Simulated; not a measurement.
This session for a search for lower mean-field states of NSn with the Python package of the program (0.2.0) holds a mistake.

Interactive session:
```pycon
>>> import dft as az
>>> import numpy as np
>>> geometry = (
...     az.Crystal.molecule()
...     .atom('Sn', (0.0, 0.0, 0.0))
...     .atom('N', (0.0, 0.0, 2.005))
... )
>>> symbols = [site.symbol for site in geometry.cartesian_sites]
>>> start = np.array([site.position_ang for site in geometry.cartesian_sites])
>>> for factor in [1.0, 1.25, 1.6]:
...     xyz = (start - start.mean(axis=0)) * factor
...     scaled = az.Crystal.molecule()
...     for symbol, place in zip(symbols, xyz):
...         scaled = scaled.atom(symbol, place.tolist())
...     model = (
...         scaled.calculation()
...         .functional('PBE', dispersion='d4')
...         .spin('collinear', total=1)
...     )
...     for search in ('off', 'standard'):
...         try:
...             data = model.scf(lower_state_search=search).run(threads=1).report
...         except az.DftError as error:
...             print(f'x{factor} search {search}: {type(error).__name__}')
...             continue
...         state = data['mean_field']['state']
...         print(f'all distances x{factor}, search {search:8s} E = {data["free_energy_ev"]:.5f} eV  <S^2> = {abs(state["spin_squared"]):.3f}  other states met: {len(data["mean_field"]["others"])}')
...
x1.0 search off: RefusalError
x1.0 search standard: RefusalError
x1.25 search off: RefusalError
x1.25 search standard: RefusalError
x1.6 search off: RefusalError
x1.6 search standard: RefusalError
```

Why does it end like this?

The fault: no basis is stated. The change:

```diff
--- before
+++ after
@@
         scaled.calculation()
+        .basis(gaussian='def2-SVP')
         .functional('PBE', dispersion='d4')
```

Typed at the interpreter:
```pycon
[earlier lines as before]
>>> for factor in [1.0, 1.25, 1.6]:
...     xyz = (start - start.mean(axis=0)) * factor
...     scaled = az.Crystal.molecule()
...     for symbol, place in zip(symbols, xyz):
...         scaled = scaled.atom(symbol, place.tolist())
...     model = (
...         scaled.calculation()
...         .basis(gaussian='def2-SVP')
...         .functional('PBE', dispersion='d4')
...         .spin('collinear', total=1)
...     )
...     for search in ('off', 'standard'):
...         try:
...             data = model.scf(lower_state_search=search).run(threads=1).report
...         except az.DftError as error:
...             print(f'x{factor} search {search}: {type(error).__name__}')
...             continue
...         state = data['mean_field']['state']
...         print(f'all distances x{factor}, search {search:8s} E = {data["free_energy_ev"]:.5f} eV  <S^2> = {abs(state["spin_squared"]):.3f}  other states met: {len(data["mean_field"]["others"])}')
...
all distances x1.0, search off      E = -7315.08632 eV  <S^2> = 0.784  other states met: 0
all distances x1.0, search standard E = -7315.08632 eV  <S^2> = 0.784  other states met: 11
all distances x1.25, search off      E = -7313.95387 eV  <S^2> = 1.435  other states met: 0
all distances x1.25, search standard E = -7313.95387 eV  <S^2> = 1.435  other states met: 11
all distances x1.6, search off      E = -7312.68388 eV  <S^2> = 2.190  other states met: 0
all distances x1.6, search standard E = -7312.68388 eV  <S^2> = 2.190  other states met: 8
```

Total energies depend on the basis set; only differences at equal settings carry meaning. The count of other states can hold repeated and symmetry-equivalent ends of the search; scaling all distances is a test, and for more than two atoms no physical path. def2 sets replace the cores of elements past krypton by effective core potentials. The species is open-shell (spin multiplicity 2). The expectation value of S² is noticeably off S(S+1) in at least one run, so that state is spin-contaminated. The spin state was assumed, and another may lie lower. The whole script took 14 s on 1 thread of Intel(R) Xeon(R) Platinum 8375C CPU @ 2.90GHz (Ice Lake) (shared host), peak memory 0.18 GiB.

(Lines on the test bed's own set-up are left out of the output.)
